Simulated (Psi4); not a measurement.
# GaHClO (SMILES [O][GaH][Cl]): UPBE0/def2-SVPD

Aim: the vertical electron affinity of GaHClO at UPBE0/def2-SVPD, from 2 runs. 

The calculation is run with Psi4 1.11.

1 further run of the same task is left out (set aside as unsound or not needed).

### 1 The system as given

GaHClO has 4 atoms, charge 0, and is taken as a doublet. As SMILES, `[O][GaH][Cl]`. The coordinates come from a PBE0-D4/def2-TZVP relaxation.

Bond lengths: O1–Ga2 1.796 Å, Ga2–Cl3 2.128 Å, Ga2–H4 1.543 Å. Angles: O1–Ga2–Cl3 112.7°, O1–Ga2–H4 122.7°, Cl3–Ga2–H4 124.6°.

### 2 Energy and forces at UPBE0/def2-SVPD

Contents of clgaho.py:

```python
import psi4

psi4.set_memory('2200 MB')
psi4.set_num_threads(1)
psi4.core.set_output_file('clgaho.out', False)

molecule = psi4.geometry("""
0 2
O     -1.739800    -0.117700    -0.212200
Ga     0.030900     0.144300    -0.061200
Cl     1.050700    -1.557300     0.708800
H      0.713700     1.470500    -0.455700
units angstrom
symmetry c1
""")

options = {'basis': 'def2-SVPD', 'reference': 'uks', 'puream': True, 'e_convergence': 1e-09, 'd_convergence': 1e-08, 'scf_type': 'pk', 'dft_radial_points': 99, 'dft_spherical_points': 590, 'maxiter': 100}
psi4.set_options(options)

e_tot, wfn = psi4.gradient("pbe0", return_wfn=True)
psi4.oeprop(wfn, "LOWDIN_CHARGES", "MULLIKEN_CHARGES", "MAYER_INDICES")
print('gradient / Eh bohr^-1')
print(e_tot.np.round(6))
print(f'energy = {wfn.energy():.10f} Eh')
```

Command:

```
$ python clgaho.py
```

clgaho.out:

```text
gradient() will perform analytic gradient computation.

   => Loading Basis Set <=

    Name: DEF2-SVPD
    Role: ORBITAL
    Keyword: BASIS

         ---------------------------------------------------------
                                   SCF
                              UKS Reference
                        1 Threads,   2098 MiB Core
         ---------------------------------------------------------

  ==> Geometry <==

    Molecular point group: c1
    Full point group: C1

    Geometry (in Angstrom), charge = 0, multiplicity = 2:

       Center              X                  Y                   Z               Mass
    ------------   -----------------  -----------------  -----------------  -----------------
         O           -1.837096788749     0.253786200332    -0.350452132034    15.994914619570
         GA          -0.066396788749     0.515786200332    -0.199452132034    68.925573500000
         CL           0.953403211251    -1.185813799668     0.570547867966    34.968852682000
         H            0.616403211251     1.841986200332    -0.593952132034     1.007825032230

  Running in c1 symmetry.

  Rotational constants: A =      0.53708  B =      0.11750  C =      0.09641 [cm^-1]
  Rotational constants: A =  16101.19615  B =   3522.54846  C =   2890.23554 [MHz]
  Nuclear repulsion =  240.936454910321658

  Charge       = 0
  Multiplicity = 2
  Electrons    = 57
  Nalpha       = 29
  Nbeta        = 28

  ==> Algorithm <==

  SCF Algorithm Type is PK.
  DIIS enabled.
  MOM disabled.
  Fractional occupation disabled.
  Guess Type is SAD.
  Energy threshold   = 1.00e-09
  Density threshold  = 1.00e-08
  Integral threshold = 1.00e-12

  ==> Primary Basis <==

  Basis Set: DEF2-SVPD
    Blend: DEF2-SVPD
    Number of shells: 38
    Number of basis functions: 96
    Number of Cartesian functions: 104
    Spherical Harmonics?: true
    Max angular momentum: 2

  ==> DFT Potential <==

   => LibXC <=

    Version 7.1.2

   => Composite Functional: PBE0 <=

    PBE0 Hyb-GGA Exchange-Correlation Functional

    Deriv               =              1
    GGA                 =           TRUE
    Meta                =          FALSE

    Exchange Hybrid     =           TRUE
    MP2 Hybrid          =          FALSE

   => Exchange Functionals <=

    0.7500   Perdew, Burke & Ernzerhof

   => Exact (HF) Exchange <=

    0.2500               HF

   => Correlation Functionals <=

    1.0000   Perdew, Burke & Ernzerhof

   => LibXC Density Thresholds  <==

    XC_HYB_GGA_XC_PBEH:  1.00E-15

   => Molecular Quadrature <=

    Radial Scheme          =       TREUTLER
    Pruning Scheme         =           NONE
    Nuclear Scheme         =       TREUTLER

    Blocking Scheme        =         OCTREE
    BS radius alpha        =              1
    Pruning alpha          =              1
    Radial Points          =             99
    Spherical Points       =            590
    Total Points           =         225767
    Total Blocks           =           1735
    Max Points             =            256
    Max Functions          =             94
    Weights Tolerance      =       1.00E-15

  ==> Integral Setup <==

  Using in-core PK algorithm.
   Calculation information:
      Number of atoms:                   4
      Number of AO shells:              38
      Number of primitives:             74
      Number of atomic orbitals:       104
      Number of basis functions:        96

      Integral cutoff                 1.00e-12
      Number of threads:                 1

  Performing in-core PK
  Using 21682992 doubles for integral storage.
  We computed 255257 shell quartets total.
  Whereas there are 274911 unique shell quartets.

  ==> DiskJK: Disk-Based J/K Matrices <==

    J tasked:                  Yes
    K tasked:                  Yes
    wK tasked:                  No
    Memory [MiB]:             1062
    Schwarz Cutoff:          1E-12

  Cached 100.0% of DFT collocation blocks in 0.499 [GiB].

  Minimum eigenvalue in the overlap matrix is 9.7565435269E-04.
  Reciprocal condition number of the overlap matrix is 1.6618016982E-04.
    Using symmetric orthogonalization.

  ==> Pre-Iterations <==

  SCF Guess: Superposition of Atomic Densities via on-the-fly atomic UHF (no occupation information).

   -------------------------
    Irrep   Nso     Nmo
   -------------------------
     A         96      96
   -------------------------
    Total      96      96
   -------------------------

  ==> Iterations <==

                        Total Energy        Delta E     RMS |[F,P]|

   @UKS iter SAD: -2456.32521630132487   -2.45633e+03   0.00000e+00
   @UKS iter   1: -2457.72097231306270   -1.39576e+00   2.78456e-02 ADIIS/DIIS
   @UKS iter   2: -2388.93712924481315    6.87838e+01   9.75213e-02 ADIIS/DIIS
   @UKS iter   3: -2456.69897651471047   -6.77618e+01   3.81215e-02 ADIIS/DIIS
   @UKS iter   4: -2459.55349185065916   -2.85452e+00   9.34651e-03 ADIIS/DIIS
   @UKS iter   5: -2458.97752503282663    5.75967e-01   1.40174e-02 ADIIS/DIIS
   @UKS iter   6: -2459.92160534718369   -9.44080e-01   2.06152e-03 ADIIS/DIIS
   @UKS iter   7: -2459.94267165896235   -2.10663e-02   8.86336e-04 ADIIS/DIIS
   @UKS iter   8: -2459.94695049960865   -4.27884e-03   2.99012e-04 ADIIS/DIIS
   @UKS iter   9: -2459.94780405013853   -8.53551e-04   6.58391e-05 DIIS
   @UKS iter  10: -2459.94792833551219   -1.24285e-04   4.27758e-05 DIIS
   @UKS iter  11: -2459.94802622301631   -9.78875e-05   2.83473e-05 DIIS
   @UKS iter  12: -2459.94806663254030   -4.04095e-05   1.08827e-05 DIIS
   @UKS iter  13: -2459.94807243199602   -5.79946e-06   6.03697e-06 DIIS
   @UKS iter  14: -2459.94807304206188   -6.10066e-07   1.49369e-06 DIIS
   @UKS iter  15: -2459.94807309826274   -5.62009e-08   1.00358e-06 DIIS
   @UKS iter  16: -2459.94807310610167   -7.83893e-09   2.21537e-07 DIIS
   @UKS iter  17: -2459.94807310647366   -3.71983e-10   4.40513e-08 DIIS
   @UKS iter  18: -2459.94807310649912   -2.54659e-11   1.22615e-08 DIIS
   @UKS iter  19: -2459.94807310650231   -3.18323e-12   4.76433e-09 DIIS
  Energy and wave function converged.

  ==> Post-Iterations <==

   Electrons on quadrature grid:
      Nalpha   =   28.9999988560 ; deviation = -1.144e-06
      Nbeta    =   27.9999995400 ; deviation = -4.600e-07
      Ntotal   =   56.9999983960 ; deviation = -1.604e-06

   @Spin Contamination Metric:   4.612807287E-03
   @S^2 Expected:                7.500000000E-01
   @S^2 Observed:                7.546128073E-01
   @S   Expected:                5.000000000E-01
   @S   Observed:                5.000000000E-01

    Orbital Energies [Eh]
    ---------------------

    Alpha Occupied:

       1A   -372.926150     2A   -101.696131     3A    -46.091088
       4A    -40.818688     5A    -40.815617     6A    -40.814604
       7A    -19.284300     8A     -9.545218     9A     -7.284045
      10A     -7.278656    11A     -7.277863    12A     -5.617863
      13A     -3.891700    14A     -3.885059    15A     -3.881966
      16A     -1.011793    17A     -0.925502    18A     -0.914844
      19A     -0.912796    20A     -0.911859    21A     -0.893772
      22A     -0.834929    23A     -0.494847    24A     -0.449263
      25A     -0.400427    26A     -0.380123    27A     -0.376636
      28A     -0.353357    29A     -0.344280

    Alpha Virtual:

      30A     -0.055551    31A     -0.034367    32A      0.014448
      33A      0.020964    34A      0.075734    35A      0.086558
      36A      0.087424    37A      0.095297    38A      0.097488
      39A      0.110142    40A      0.110450    41A      0.120069
      42A      0.144351    43A      0.165967    44A      0.192962
      45A      0.198820    46A      0.199700    47A      0.229092
      48A      0.240909    49A      0.258521    50A      0.273492
      51A      0.282289    52A      0.294032    53A      0.305963
      54A      0.326816    55A      0.342756    56A      0.370296
      57A      0.385516    58A      0.454625    59A      0.481141
      60A      0.497479    61A      0.500117    62A      0.509053
      63A      0.609292    64A      0.614080    65A      0.642893
      66A      0.673055    67A      0.695876    68A      0.711626
      69A      0.753064    70A      0.826340    71A      0.904329
      72A      0.979709    73A      0.984383    74A      1.003227
      75A      1.026583    76A      1.063580    77A      1.123053
      78A      1.134907    79A      1.185861    80A      1.295581
      81A      1.415751    82A      1.425639    83A      1.658875
      84A      1.680135    85A      1.782406    86A      1.912845
      87A      2.112308    88A      2.132075    89A      2.156122
      90A      2.252775    91A      2.460546    92A      2.755250
      93A      2.759271    94A      2.796560    95A      2.820128
      96A      3.085845

    Beta Occupied:

       1A   -372.926257     2A   -101.695948     3A    -46.090766
       4A    -40.818645     5A    -40.815265     6A    -40.814289
       7A    -19.257655     8A     -9.545043     9A     -7.283505
      10A     -7.278568    11A     -7.277681    12A     -5.617493
      13A     -3.891672    14A     -3.884478    15A     -3.881355
      16A     -0.956639    17A     -0.924768    18A     -0.914857
      19A     -0.911825    20A     -0.911037    21A     -0.869317
      22A     -0.831406    23A     -0.488064    24A     -0.392382
      25A     -0.382293    26A     -0.364021    27A     -0.339535
      28A     -0.337445

    Beta Virtual:

      29A     -0.165823    30A     -0.054799    31A     -0.030243
      32A      0.016138    33A      0.026106    34A      0.075951
      35A      0.086693    36A      0.090394    37A      0.096412
      38A      0.097838    39A      0.110351    40A      0.116708
      41A      0.126190    42A      0.145551    43A      0.169756
      44A      0.195454    45A      0.200628    46A      0.205040
      47A      0.233313    48A      0.241291    49A      0.258533
      50A      0.276978    51A      0.284413    52A      0.293685
      53A      0.306674    54A      0.332395    55A      0.342618
      56A      0.376475    57A      0.389661    58A      0.463940
      59A      0.485056    60A      0.498205    61A      0.505041
      62A      0.517886    63A      0.615690    64A      0.618512
      65A      0.646943    66A      0.679851    67A      0.701845
      68A      0.712538    69A      0.759129    70A      0.827769
      71A      0.909365    72A      0.980109    73A      0.985186
      74A      1.004268    75A      1.054516    76A      1.063748
      77A      1.136302    78A      1.137206    79A      1.202369
      80A      1.343236    81A      1.425426    82A      1.453131
      83A      1.678923    84A      1.681951    85A      1.785255
      86A      1.915521    87A      2.111130    88A      2.138330
      89A      2.155405    90A      2.254894    91A      2.461925
      92A      2.834289    93A      2.837437    94A      2.854808
      95A      2.876726    96A      3.118566

    Final Occupation by Irrep:
              A
    DOCC [    28 ]
    SOCC [     1 ]
    NA   [    29 ]
    NB   [    28 ]

  @UKS Final Energy: -2459.94807310650231

   => Energetics <=

    Nuclear Repulsion Energy =            240.9364549103216575
    One-Electron Energy =               -3902.5007049821897454
    Two-Electron Energy =                1285.9762543384658784
    DFT Exchange-Correlation Energy =     -84.3600773730999975
    Empirical Dispersion Energy =           0.0000000000000000
    VV10 Nonlocal Energy =                  0.0000000000000000
    Total Energy =                      -2459.9480731065023065

  UHF NO Occupations:
  HONO-2 :   27  A 1.9991953
  HONO-1 :   28  A 1.9991553
  HONO-0 :   29  A 1.0000000
  LUNO+0 :   30  A 0.0008447
  LUNO+1 :   31  A 0.0008047
  LUNO+2 :   32  A 0.0004564
  LUNO+3 :   33  A 0.0001947

Computation Completed

Properties will be evaluated at   0.000000,   0.000000,   0.000000 [a0]

Properties computed using the SCF density matrix

 Multipole Moments:

 ------------------------------------------------------------------------------------
     Multipole            Electronic (a.u.)      Nuclear  (a.u.)        Total (a.u.)
 ------------------------------------------------------------------------------------

 L = 1.  Multiply by 2.5417464519 to convert [e a0] to [Debye]
 Dipole X            :          0.3316294            0.1307370            0.4623664
 Dipole Y            :          1.2358770           -0.5616012            0.6742758
 Dipole Z            :         -0.4079887            0.2243643           -0.1836244
 Magnitude           :                                                    0.8379430

 ------------------------------------------------------------------------------------

	total time  =         20 seconds =       0.33 minutes

         ------------------------------------------------------------
                                   SCF GRAD
         ------------------------------------------------------------

  ==> Geometry <==

    Molecular point group: c1
    Full point group: C1

    Geometry (in Angstrom), charge = 0, multiplicity = 2:

       Center              X                  Y                   Z               Mass
    ------------   -----------------  -----------------  -----------------  -----------------
         O           -1.837096788749     0.253786200332    -0.350452132034    15.994914619570
         GA          -0.066396788749     0.515786200332    -0.199452132034    68.925573500000
         CL           0.953403211251    -1.185813799668     0.570547867966    34.968852682000
         H            0.616403211251     1.841986200332    -0.593952132034     1.007825032230

  Nuclear repulsion =  240.936454910321658

  ==> Basis Set <==

  Basis Set: DEF2-SVPD
    Blend: DEF2-SVPD
    Number of shells: 38
    Number of basis functions: 96
    Number of Cartesian functions: 104
    Spherical Harmonics?: true
    Max angular momentum: 2

  ==> DirectJKGrad: Integral-Direct SCF Gradients <==

    Gradient:                    1
    J tasked:                  Yes
    K tasked:                  Yes
    wK tasked:                  No
    Integrals threads:           1
    Schwarz Cutoff:          1E-12

  ==> DFT Potential <==

   => LibXC <=

    Version 7.1.2

   => Composite Functional: PBE0 <=

    PBE0 Hyb-GGA Exchange-Correlation Functional

    Deriv               =              1
    GGA                 =           TRUE
    Meta                =          FALSE

    Exchange Hybrid     =           TRUE
    MP2 Hybrid          =          FALSE

   => Exchange Functionals <=

    0.7500   Perdew, Burke & Ernzerhof

   => Exact (HF) Exchange <=

    0.2500               HF

   => Correlation Functionals <=

    1.0000   Perdew, Burke & Ernzerhof

   => LibXC Density Thresholds  <==

    XC_HYB_GGA_XC_PBEH:  1.00E-15

   => Molecular Quadrature <=

    Radial Scheme          =       TREUTLER
    Pruning Scheme         =           NONE
    Nuclear Scheme         =       TREUTLER

    Blocking Scheme        =         OCTREE
    BS radius alpha        =              1
    Pruning alpha          =              1
    Radial Points          =             99
    Spherical Points       =            590
    Total Points           =         225767
    Total Blocks           =           1735
    Max Points             =            256
    Max Functions          =             94
    Weights Tolerance      =       1.00E-15

  -Total Gradient:
     Atom            X                  Y                   Z
    ------   -----------------  -----------------  -----------------
       1        0.004664125950     0.000723534720     0.000375533968
       2       -0.002159985069    -0.005819585356     0.001875064552
       3       -0.002801930059     0.004887579623    -0.002202468230
       4        0.000257650368     0.000217510671    -0.000057194995

	total time  =          6 seconds =       0.10 minutes

Properties will be evaluated at   0.000000,   0.000000,   0.000000 [a0]
OEProp: No title given, name of density matrix used for the following properties is 'SCF alpha density'
  Mulliken Charges: (a.u.)
   Center  Symbol    Alpha    Beta     Spin     Total
       1     O     4.78045  3.75948  1.02097 -0.53992
       2    GA    14.93421 14.98545 -0.05124  1.08034
       3    CL     8.78432  8.76580  0.01852 -0.55012
       4     H     0.50102  0.48928  0.01175  0.00970

   Total alpha = 29.00000, Total beta = 28.00000, Total charge =  0.00000

  Lowdin Charges: (a.u.)
   Center  Symbol    Alpha    Beta     Spin     Total
       1     O     4.68270  3.71799  0.96471 -0.40069
       2    GA    15.24973 15.23941  0.01032  0.51086
       3    CL     8.52740  8.50793  0.01947 -0.03533
       4     H     0.54017  0.53467  0.00550 -0.07484

  Total alpha = 29.00000, Total beta = 28.00000, Total charge = -0.00000

  Mayer Bond Indices:

  Total Bond Index:
  Irrep: 1 Size: 4 x 4

                 1                   2                   3                   4

    1     0.00000000000000     0.76671648096696     0.10057847285582     0.03418154933420
    2     0.76671648096696     0.00000000000000     0.80063066473095     0.91449005700484
    3     0.10057847285582     0.80063066473095     0.00000000000000     0.05593417498832
    4     0.03418154933420     0.91449005700484     0.05593417498832     0.00000000000000

  Alpha Contribution:
  Irrep: 1 Size: 4 x 4

                 1                   2                   3                   4

    1     0.00000000000000     0.35680774549551     0.03791719027149     0.01087550230335
    2     0.35680774549551     0.00000000000000     0.39490068041172     0.46175045485178
    3     0.03791719027149     0.39490068041172     0.00000000000000     0.02964011406944
    4     0.01087550230335     0.46175045485178     0.02964011406944     0.00000000000000

  Beta Contribution:
  Irrep: 1 Size: 4 x 4

                 1                   2                   3                   4

    1     0.00000000000000     0.40990873547145     0.06266128258434     0.02330604703084
    2     0.40990873547145     0.00000000000000     0.40572998431924     0.45273960215305
    3     0.06266128258434     0.40572998431924     0.00000000000000     0.02629406091888
    4     0.02330604703084     0.45273960215305     0.02629406091888     0.00000000000000

  Atomic Valences:

 #  #
 Irrep: 1
      1:    0.901476503156980
      2:    2.481837202702750
      3:    0.957143312575100
      4:    1.004605781327355
```

The script printed:

```text
gradient / Eh bohr^-1
[[ 4.664e-03  7.240e-04  3.760e-04]
 [-2.160e-03 -5.820e-03  1.875e-03]
 [-2.802e-03  4.888e-03 -2.202e-03]
 [ 2.580e-04  2.180e-04 -5.700e-05]]
energy = -2459.9480731065 Eh
```

It took 28 s on 1 thread of Intel Xeon at 2.60GHz (Ice Lake), shared host; peak memory 0.9 GiB.

(Continued in part 2 of 2.)
